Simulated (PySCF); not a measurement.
# VI₅ (-3): ligand-field states

Aim: compute the ligand-field states of VI₅ (-3).

Computed with PySCF 2.14.0 and routines of our own; the level stands in each step. Atoms count from 0.

## (1) The starting structure

6 atoms, charge -3, states of the metal's open shell are computed; geometry from: model geometry, bond lengths from ionic radii.

## (2) Ligand-field states: state-averaged CASSCF in water

What the job is given:

```
{"job": {"kind": "lf", "basis": {"metal": "x2c-TZVPall", "ligand": "x2c-SVPall"}, "nevpt": true, "solvent": "water"}, "charge": -3, "metal": "V", "open_shell": "d3"}
V      0.000000     0.000000     0.000000
I      0.000000     0.000000     2.790000
I      2.747614     0.000000    -0.484478
I     -2.747614     0.000000    -0.484478
I      0.000000     2.747614    -0.484478
I     -0.000000    -2.747614    -0.484478
```

Method: state-averaged CASSCF of the metal d shell, SC-NEVPT2 on the averaged canonical orbitals, state-interaction spin-orbit coupling.

On the command line:

```console
> OMP_NUM_THREADS=1 python lf_run.py task.json out
```

The driver reads the jobs from task.json and runs them one after another.

The log of the run:

```text
basis functions 228, electrons 291, active (3e, 5o)
stage 1: DIIS on the effective Fock matrix, level shift 0.30
cycle   1  E = -36508.2847165503  dE = -3.651e+04  max|g| = 5.224e-01
cycle   2  E = -36508.0809713195  dE =  2.037e-01  max|g| = 1.092e+00
cycle   3  E = -36508.4403939934  dE = -3.594e-01  max|g| = 1.011e+00
cycle   4  E = -36509.0039905401  dE = -5.636e-01  max|g| = 1.966e-01
cycle   5  E = -36509.1337298075  dE = -1.297e-01  max|g| = 9.213e-02
cycle   6  E = -36509.1529046190  dE = -1.917e-02  max|g| = 6.357e-02
cycle   7  E = -36509.1621578391  dE = -9.253e-03  max|g| = 3.787e-02
cycle   8  E = -36509.1650502432  dE = -2.892e-03  max|g| = 2.084e-02
cycle   9  E = -36509.1659475071  dE = -8.973e-04  max|g| = 2.132e-02
cycle  10  E = -36509.1663834999  dE = -4.360e-04  max|g| = 8.696e-03
cycle  11  E = -36509.1662186556  dE =  1.648e-04  max|g| = 1.360e-02
cycle  12  E = -36509.1661934763  dE =  2.518e-05  max|g| = 1.309e-02
cycle  13  E = -36509.1660863189  dE =  1.072e-04  max|g| = 1.564e-02
cycle  14  E = -36509.1659745076  dE =  1.118e-04  max|g| = 1.750e-02
cycle  15  E = -36509.1658320235  dE =  1.425e-04  max|g| = 1.958e-02
cycle  16  E = -36509.1657064444  dE =  1.256e-04  max|g| = 2.170e-02
stage 2: quasi-Newton rotations from the point of smallest gradient
cycle  18  E = -36509.1666603010  dE = -2.768e-04  max|g| = 2.544e-03
cycle  19  E = -36509.1666938400  dE = -3.354e-05  max|g| = 1.071e-03
cycle  20  E = -36509.1666954321  dE = -1.592e-06  max|g| = 7.491e-04
cycle  21  E = -36509.1666958184  dE = -3.864e-07  max|g| = 5.939e-05
cycle  22  E = -36509.1666958367  dE = -1.826e-08  max|g| = 3.202e-05
cycle  23  E = -36509.1666958398  dE = -3.107e-09  max|g| = 5.210e-06
converged average energy = -36509.1666958398

 mult deg   label        CASSCF/cm-1   NEVPT2/cm-1
   4   1   4B1                 0.0           0.0
   4   2   4E               3011.3        3393.5
   4   1   4A2              7025.9        7899.0
   4   1   4B2              7090.1        8763.5
   4   2   4E               8779.7       10600.1
   2   1   2A1             15069.8       13346.3
   2   1   2B1             15281.4       13632.4
   2   2   2E              15626.2       14077.1
   2   1   2A2             16029.7       14437.0
   2   1   2A1             17138.0       15803.6
   2   2   2E              17322.7       15934.3
   4   1   4A2             17530.2       16120.7
   2   1   2B2             18243.9       17034.5
   2   2   2E              19725.0       17800.4
   4   2   4E              20125.9       18908.4
   2   1   2B2             20908.2       19365.1
   2   2   2E              21707.1       19991.9
   2   1   2A2             21277.3       20369.5
   2   1   2B1             22899.3       21123.2
   2   1   2A1             23509.9       22379.4
   2   1   2B2             24239.7       22457.9
   2   1   2A2             23984.0       22978.1
   2   2   2E              24392.3       23683.7
   2   2   2E              25508.2       25516.7
   2   1   2A2             26167.3       26201.3
   2   1   2B1             27765.4       27235.5
   2   2   2E              29215.2       28821.5
   2   1   2B2             35414.0       31013.1
   2   1   2A1             31444.8       31390.8
   2   1   2B1             35817.7       32082.6
   2   2   2E              36271.3       32615.9
   2   1   2A2             36758.2       33396.1
   2   2   2E              37464.2       33866.0
   2   1   2A1             52432.9       44823.8
   2   2   2E              53908.1       46675.5
   2   1   2B1             55416.3       47847.9
   2   1   2B2             58145.6       51856.2

spin-orbit levels / cm-1
      0.00  x2  4B1 1.00
      1.35  x2  4B1 1.00
   3299.42  x2  4E 1.00
   3366.13  x2  4E 1.00
   3430.15  x2  4E 1.00
   3492.27  x2  4E 1.00
   7899.52  x2  4A2 1.00
   7901.27  x2  4A2 1.00
   8752.38  x2  4B2 0.99
   8762.59  x2  4B2 1.00
  10561.81  x2  4E 1.00
  10598.86  x2  4E 0.99
  10627.85  x2  4E 0.99
  10654.30  x2  4E 1.00
  13348.02  x2  2A1 1.00
  13627.32  x2  2B1 0.98
  14076.62  x2  2E 0.98
  14085.73  x2  2E 0.98
  14444.16  x2  2A2 0.98
  15792.93  x2  2A1 0.88 2E 0.11
  15890.74  x2  2E 0.98
  16001.95  x2  2E 0.88 2A1 0.11
  16119.41  x2  4A2 0.98
  16125.55  x2  4A2 0.98
  17042.95  x2  2B2 0.99
  17790.11  x2  2E 0.99
  17836.10  x2  2E 0.99
  18857.73  x2  4E 1.00
  18888.72  x2  4E 0.99
  18922.16  x2  4E 0.99
```

It took 2.2 min on 1 thread of Arm Neoverse N1, shared host; peak memory 0.82 GiB.

Key values:

| quantity | value |
| --- | --- |
| spin-orbit constant ζ | 110 cm⁻¹ |

Powder susceptibility:

| T (K) | χT (cm³ K/mol) | μ(eff) |
| --- | --- | --- |
| 2 | 1.727 | 3.72 |
| 5 | 1.775 | 3.77 |
| 10 | 1.786 | 3.78 |
| 20 | 1.792 | 3.79 |
| 30 | 1.797 | 3.79 |
| 50 | 1.805 | 3.80 |
| 75 | 1.815 | 3.81 |
| 100 | 1.824 | 3.82 |
| 150 | 1.843 | 3.84 |
| 200 | 1.863 | 3.86 |
| 250 | 1.882 | 3.88 |
| 300 | 1.901 | 3.90 |

Orbitals, density, ELF and potential are computed afterwards from the orbital file.

The spin density lies nearest to V0 96 %.

## (3) Ligand-field states: state-averaged CASSCF (apical angle at 90°) in water

What the job is given:

```
{"job": {"kind": "lf", "basis": {"metal": "x2c-TZVPall", "ligand": "x2c-SVPall"}, "nevpt": true, "solvent": "water", "reuse": true}, "charge": -3, "metal": "V", "open_shell": "d3"}
V      0.000000     0.000000     0.000000
I      0.000000     0.000000     2.790000
I      2.790000     0.000000     0.000000
I     -2.790000     0.000000     0.000000
I      0.000000     2.790000     0.000000
I     -0.000000    -2.790000     0.000000
```

With the program's defaults for keys left out, this is: state-averaged CASSCF of the metal d shell, SC-NEVPT2 on the averaged canonical orbitals, state-interaction spin-orbit coupling.

The log of the run:

```text
basis functions 228, electrons 291, active (3e, 5o)
start from the orbitals of the previous structure
stage 1: DIIS on the effective Fock matrix, level shift 0.30
cycle   1  E = -36505.3706337640  dE = -3.651e+04  max|g| = 3.245e+00
cycle   2  E = -36508.6314460010  dE = -3.261e+00  max|g| = 5.631e-01
cycle   3  E = -36509.0345214692  dE = -4.031e-01  max|g| = 2.300e-01
cycle   4  E = -36509.0526972157  dE = -1.818e-02  max|g| = 3.110e-01
cycle   5  E = -36509.0928672703  dE = -4.017e-02  max|g| = 2.444e-01
cycle   6  E = -36509.1343913244  dE = -4.152e-02  max|g| = 1.145e-01
cycle   7  E = -36509.1424614472  dE = -8.070e-03  max|g| = 5.857e-02
cycle   8  E = -36509.1455199536  dE = -3.059e-03  max|g| = 2.836e-02
cycle   9  E = -36509.1461968738  dE = -6.769e-04  max|g| = 1.342e-02
cycle  10  E = -36509.1467145355  dE = -5.177e-04  max|g| = 1.007e-02
cycle  11  E = -36509.1467480628  dE = -3.353e-05  max|g| = 1.350e-02
cycle  12  E = -36509.1467261019  dE =  2.196e-05  max|g| = 1.349e-02
cycle  13  E = -36509.1467665046  dE = -4.040e-05  max|g| = 1.175e-02
cycle  14  E = -36509.1467752845  dE = -8.780e-06  max|g| = 1.110e-02
cycle  15  E = -36509.1468195359  dE = -4.425e-05  max|g| = 1.001e-02
cycle  16  E = -36509.1468451897  dE = -2.565e-05  max|g| = 8.674e-03
cycle  17  E = -36509.1468676386  dE = -2.245e-05  max|g| = 7.742e-03
cycle  18  E = -36509.1468961145  dE = -2.848e-05  max|g| = 7.672e-03
cycle  19  E = -36509.1468944846  dE =  1.630e-06  max|g| = 8.747e-03
cycle  20  E = -36509.1468943397  dE =  1.449e-07  max|g| = 1.159e-02
cycle  21  E = -36509.1468685063  dE =  2.583e-05  max|g| = 1.499e-02
cycle  22  E = -36509.1468118043  dE =  5.670e-05  max|g| = 1.882e-02
cycle  23  E = -36509.1467434008  dE =  6.840e-05  max|g| = 2.186e-02
cycle  24  E = -36509.1466284221  dE =  1.150e-04  max|g| = 2.689e-02
cycle  25  E = -36509.1464487525  dE =  1.797e-04  max|g| = 2.952e-02
cycle  26  E = -36509.1461514572  dE =  2.973e-04  max|g| = 3.490e-02
stage 2: quasi-Newton rotations from the point of smallest gradient
cycle  28  E = -36509.1470428602  dE = -1.467e-04  max|g| = 1.596e-03
cycle  29  E = -36509.1470550020  dE = -1.214e-05  max|g| = 1.525e-03
cycle  30  E = -36509.1470568194  dE = -1.817e-06  max|g| = 3.930e-04
cycle  31  E = -36509.1470570216  dE = -2.022e-07  max|g| = 4.725e-05
cycle  32  E = -36509.1470570379  dE = -1.630e-08  max|g| = 1.657e-05
cycle  33  E = -36509.1470570392  dE = -1.295e-09  max|g| = 4.508e-06
converged average energy = -36509.1470570392

 mult deg   label        CASSCF/cm-1   NEVPT2/cm-1
   4   1   4B1                 0.0           0.0
   4   2   4E               3756.2        4196.2
   4   1   4A2              7815.8        8515.8
   4   1   4B2              7345.0        9054.6
   4   2   4E               9717.1       11626.7
   2   1   2A1             15186.9       13400.3
   2   1   2B1             15391.6       13715.6
   2   2   2E              15866.6       14283.6
   2   1   2A2             16098.5       14475.7
   2   2   2E              18008.0       16613.6
   2   1   2A1             18014.5       16909.0
   4   1   4A2             18440.6       17369.6
   2   1   2B2             18856.0       17505.5
   2   2   2E              19922.5       18057.0
   4   2   4E              21018.3       19912.1
   2   1   2B2             21264.6       20005.7
   2   1   2A2             21552.3       20652.4
   2   2   2E              22491.2       20789.6
   2   1   2B1             23192.4       21354.2
   2   1   2A1             24124.5       22912.7
   2   1   2B2             24965.0       23110.3
   2   1   2A2             24625.7       23579.3
   2   2   2E              25222.0       24661.1
   2   2   2E              26436.8       26544.8
   2   1   2A2             27525.6       27806.5
   2   1   2B1             29181.0       28812.6
   2   2   2E              30228.2       29924.3
   2   1   2B2             35873.7       31436.2
   2   1   2A1             32804.7       32820.1
   2   1   2B1             36528.9       32903.9
   2   2   2E              37010.0       33466.4
   2   1   2A2             37807.0       34684.9
   2   2   2E              38309.9       34812.4
   2   1   2A1             53053.8       45681.7
   2   2   2E              54580.0       47522.4
   2   1   2B1             56479.0       49065.5
   2   1   2B2             59551.2       53549.2

spin-orbit levels / cm-1
      0.00  x2  4B1 1.00
      1.01  x2  4B1 1.00
   4107.47  x2  4E 1.00
   4170.24  x2  4E 1.00
   4230.21  x2  4E 1.00
   4288.32  x2  4E 1.00
   8517.55  x2  4A2 1.00
   8517.63  x2  4A2 1.00
   9045.84  x2  4B2 0.99
   9054.14  x2  4B2 1.00
  11590.23  x2  4E 1.00
  11623.88  x2  4E 1.00
  11651.12  x2  4E 1.00
  11675.70  x2  4E 1.00
  13401.69  x2  2A1 1.00
  13713.35  x2  2B1 0.99
  14273.72  x2  2E 0.99
  14298.50  x2  2E 0.96 2A2 0.04
  14484.02  x2  2A2 0.96 2E 0.04
  16566.70  x2  2E 0.99
  16648.63  x2  2E 0.95 2A1 0.05
  16933.82  x2  2A1 0.95 2E 0.05
  17357.93  x2  4A2 0.97
  17370.70  x2  4A2 0.99
  17513.70  x2  2B2 0.99
  18078.17  x2  2E 0.99
  18078.47  x2  2E 0.97
  19861.41  x2  4E 1.00
  19891.40  x2  4E 0.99
  19919.57  x2  4E 0.95 2B2 0.04
```

Run time: 2.5 min. Hardware: 1 thread of Arm Neoverse N1, shared host; peak memory 0.78 GiB.

Key values:

| quantity | value |
| --- | --- |
| spin-orbit constant ζ | 113 cm⁻¹ |

Powder susceptibility:

| T (K) | χT (cm³ K/mol) | μ(eff) |
| --- | --- | --- |
| 2 | 1.761 | 3.75 |
| 20 | 1.802 | 3.80 |
| 100 | 1.829 | 3.82 |
| 300 | 1.893 | 3.89 |

## (4) Ligand-field states: state-averaged CASSCF (apical angle at 95°) in water

What the job is given:

```
{"job": {"kind": "lf", "basis": {"metal": "x2c-TZVPall", "ligand": "x2c-SVPall"}, "nevpt": true, "solvent": "water", "reuse": true}, "charge": -3, "metal": "V", "open_shell": "d3"}
V      0.000000     0.000000     0.000000
I      0.000000     0.000000     2.790000
I      2.779383     0.000000    -0.243165
I     -2.779383     0.000000    -0.243165
I      0.000000     2.779383    -0.243165
I     -0.000000    -2.779383    -0.243165
```

Method: state-averaged CASSCF of the metal d shell, SC-NEVPT2 on the averaged canonical orbitals, state-interaction spin-orbit coupling.

The log of the run:

```text
basis functions 228, electrons 291, active (3e, 5o)
start from the orbitals of the previous structure
stage 1: DIIS on the effective Fock matrix, level shift 0.30
cycle   1  E = -36507.7188393922  dE = -3.651e+04  max|g| = 1.805e+00
cycle   2  E = -36508.9849725081  dE = -1.266e+00  max|g| = 4.129e-01
cycle   3  E = -36509.1258421139  dE = -1.409e-01  max|g| = 1.441e-01
cycle   4  E = -36509.1507590193  dE = -2.492e-02  max|g| = 7.762e-02
cycle   5  E = -36509.1584823236  dE = -7.723e-03  max|g| = 4.437e-02
cycle   6  E = -36509.1594592174  dE = -9.769e-04  max|g| = 2.820e-02
cycle   7  E = -36509.1601365468  dE = -6.773e-04  max|g| = 2.405e-02
cycle   8  E = -36509.1605163050  dE = -3.798e-04  max|g| = 2.064e-02
cycle   9  E = -36509.1608364711  dE = -3.202e-04  max|g| = 1.634e-02
cycle  10  E = -36509.1608689767  dE = -3.251e-05  max|g| = 1.488e-02
cycle  11  E = -36509.1608441726  dE =  2.480e-05  max|g| = 1.557e-02
cycle  12  E = -36509.1608016118  dE =  4.256e-05  max|g| = 1.573e-02
cycle  13  E = -36509.1607499896  dE =  5.162e-05  max|g| = 1.897e-02
cycle  14  E = -36509.1606872542  dE =  6.274e-05  max|g| = 2.341e-02
cycle  15  E = -36509.1605845973  dE =  1.027e-04  max|g| = 2.497e-02
cycle  16  E = -36509.1605342136  dE =  5.038e-05  max|g| = 2.797e-02
cycle  17  E = -36509.1603652503  dE =  1.690e-04  max|g| = 3.022e-02
cycle  18  E = -36509.1601072671  dE =  2.580e-04  max|g| = 3.225e-02
cycle  19  E = -36509.1594958405  dE =  6.114e-04  max|g| = 4.125e-02
cycle  20  E = -36509.1584127831  dE =  1.083e-03  max|g| = 4.790e-02
stage 2: quasi-Newton rotations from the point of smallest gradient
cycle  22  E = -36509.1612485061  dE = -3.795e-04  max|g| = 3.021e-03
cycle  23  E = -36509.1612789814  dE = -3.048e-05  max|g| = 1.922e-03
cycle  24  E = -36509.1612824269  dE = -3.445e-06  max|g| = 8.823e-04
cycle  25  E = -36509.1612830008  dE = -5.740e-07  max|g| = 9.243e-05
cycle  26  E = -36509.1612830303  dE = -2.945e-08  max|g| = 3.804e-05
cycle  27  E = -36509.1612830336  dE = -3.296e-09  max|g| = 7.759e-06
converged average energy = -36509.1612830336

 mult deg   label        CASSCF/cm-1   NEVPT2/cm-1
   4   1   4B1                 0.0           0.0
   4   2   4E               3420.9        3820.4
   4   1   4A2              7479.2        8236.6
   4   1   4B2              7261.3        8953.9
   4   2   4E               9328.8       11189.4
   2   1   2A1             15141.4       13379.8
   2   1   2B1             15351.8       13684.7
   2   2   2E              15781.2       14219.0
   2   1   2A2             16079.7       14468.2
   2   2   2E              17704.5       16300.6
   2   1   2A1             17643.1       16423.4
   4   1   4A2             18030.9       16801.7
   2   1   2B2             18601.8       17310.4
   2   2   2E              19819.2       17909.5
   4   2   4E              20662.1       19496.5
   2   1   2B2             21110.2       19703.9
   2   2   2E              22153.7       20428.0
   2   1   2A2             21426.2       20503.7
   2   1   2B1             23062.5       21236.3
   2   1   2A1             23874.8       22692.5
   2   1   2B2             24642.9       22812.7
   2   1   2A2             24385.2       23351.7
   2   2   2E              24876.7       24241.3
   2   2   2E              26049.7       26102.9
   2   1   2A2             26951.6       27112.9
   2   1   2B1             28569.9       28116.9
   2   2   2E              29835.8       29482.8
   2   1   2B2             35683.0       31248.5
   2   1   2A1             32259.7       32227.7
   2   1   2B1             36246.1       32568.6
   2   2   2E              36713.9       33118.0
   2   1   2A2             37365.4       34126.4
   2   2   2E              37964.4       34406.3
   2   1   2A1             52788.3       45303.8
   2   2   2E              54311.5       47175.2
   2   1   2B1             56062.1       48572.9
   2   1   2B2             59014.9       52887.3

spin-orbit levels / cm-1
      0.00  x2  4B1 1.00
      1.13  x2  4B1 1.00
   3729.08  x2  4E 1.00
   3793.68  x2  4E 1.00
   3855.59  x2  4E 1.00
   3915.65  x2  4E 1.00
   8237.84  x2  4A2 1.00
   8238.63  x2  4A2 1.00
   8944.23  x2  4B2 0.99
   8953.23  x2  4B2 1.00
  11152.13  x2  4E 1.00
  11187.14  x2  4E 0.99
  11215.17  x2  4E 1.00
  11240.57  x2  4E 1.00
  13381.39  x2  2A1 1.00
  13681.54  x2  2B1 0.99
  14216.73  x2  2E 0.99
  14226.68  x2  2E 0.97
  14476.13  x2  2A2 0.97
  16255.49  x2  2E 0.99
  16313.63  x2  2E 0.78 2A1 0.22
  16468.91  x2  2A1 0.77 2E 0.22
  16795.74  x2  4A2 0.99
  16804.67  x2  4A2 0.99
  17318.27  x2  2B2 0.99
  17915.60  x2  2E 0.98
  17937.78  x2  2E 0.99
  19446.03  x2  4E 1.00
  19475.70  x2  4E 0.99
  19506.97  x2  4E 0.98
```

Run time: 2.2 min. Hardware: 1 thread of Arm Neoverse N1, shared host; peak memory 0.8 GiB.

Key values:

| quantity | value |
| --- | --- |
| spin-orbit constant ζ | 111 cm⁻¹ |

Powder susceptibility:

| T (K) | χT (cm³ K/mol) | μ(eff) |
| --- | --- | --- |
| 2 | 1.750 | 3.74 |
| 20 | 1.799 | 3.79 |
| 100 | 1.827 | 3.82 |
| 300 | 1.897 | 3.90 |

[end of part 1 of 2]
